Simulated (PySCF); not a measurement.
# RbLi (SMILES [Li][Rb]): B3LYP/def2-TZVPP (core potential)

Aim: the energy change on altering one bond length of RbLi at B3LYP/def2-TZVPP (core potential), from 2 runs. 

Program for the calculation: PySCF 2.14.0.

2 further runs of the same task are left out: 2 set aside as unsound or not needed.

### Step 1. The molecule

The species is RbLi (2 atoms), meant as a singlet with charge 0. SMILES: `[Li][Rb]`. The shape is that of a PBE0-D4/def2-TZVP optimisation.

Bond lengths: Li1–Rb2 3.553 Å.

### Step 2. The energy at B3LYP/def2-TZVPP (core potential)

input.py reads:

```python
# LiRb
from pyscf import gto, dft

mol = gto.M(
    atom=[
    ('Li', (-0.000000, 0.000000, -0.201360)),
    ('Rb', (0.000000, -0.000000, 3.351730)),
],
    basis='def2-tzvpp',
    ecp={'Rb': 'def2-svp'},
    verbose=3,
    max_memory=1860,
    charge=0,
    spin=0,
)

mf = dft.RKS(mol)
mf.xc = 'b3lyp'
mf.grids.level = 5
mf.conv_tol = 1e-10
mf.kernel()
if not mf.converged:
    mf = mf.newton().run(mf.mo_coeff, mf.mo_occ)

e_final = mf.e_tot
print('Final energy', e_final)
```

Run with:

```sh
$ OMP_NUM_THREADS=1 python input.py
```

What it wrote:

```text
converged SCF energy = -31.6138777336526
Final energy -31.613877733652554
```

Run time: 6 s. Hardware: 1 thread of AMD EPYC (Zen 3), shared host; peak memory 0.28 GiB.

### Step 3. The distorted shape, same level

calc.py reads:

```python
from pyscf import gto, dft

system = gto.M(
    atom=[
    ('Li', (-0.000000, 0.000000, -0.734370)),
    ('Rb', (0.000000, -0.000000, 3.351730)),
],
    ecp={'Rb': 'def2-svp'},
    basis='def2-tzvpp',
    verbose=3,
    max_memory=1860,
    charge=0,
)

calc0 = dft.RKS(system)
calc0.xc = 'b3lyp'
calc0.conv_tol = 1e-10
calc0.grids.level = 5
calc0.kernel()
if not calc0.converged:
    calc0 = calc0.newton().run(calc0.mo_coeff, calc0.mo_occ)

e_tot = calc0.e_tot
print('Final energy', e_tot)
```

Run with:

```sh
$ OMP_NUM_THREADS=1 python calc.py
```

What it wrote:

```text
converged SCF energy = -31.6104390573022
Final energy -31.61043905730221
```

Run time: 6 s. Hardware: 1 thread of AMD EPYC (Zen 3), shared host; peak memory 0.28 GiB.

### Step 4. Outcome

Level: B3LYP/def2-TZVPP (core potential).

```
                                                           quantity         value
                                          first shape: total energy  -31.61388 Eh
                                         first shape: dipole moment        3.11 D
                                           first shape: HOMO energy      -3.13 eV
                                           first shape: LUMO energy      -1.44 eV
                                         first shape: HOMO–LUMO gap       1.69 eV
                                      distorted shape: total energy  -31.61044 Eh
                                     distorted shape: dipole moment        3.51 D
                                       distorted shape: HOMO energy      -3.03 eV
                                       distorted shape: LUMO energy      -1.59 eV
                                     distorted shape: HOMO–LUMO gap       1.44 eV
energy change with the Li1–Rb2 bond stretched from 3.553 to 4.086 Å      0.094 eV
```

With the Li1–Rb2 bond stretched from 3.553 to 4.086 Å the energy rises by 0.09 eV (2.2 kcal/mol). The first shape isn't relaxed at this level, so the change isn't measured from a minimum.
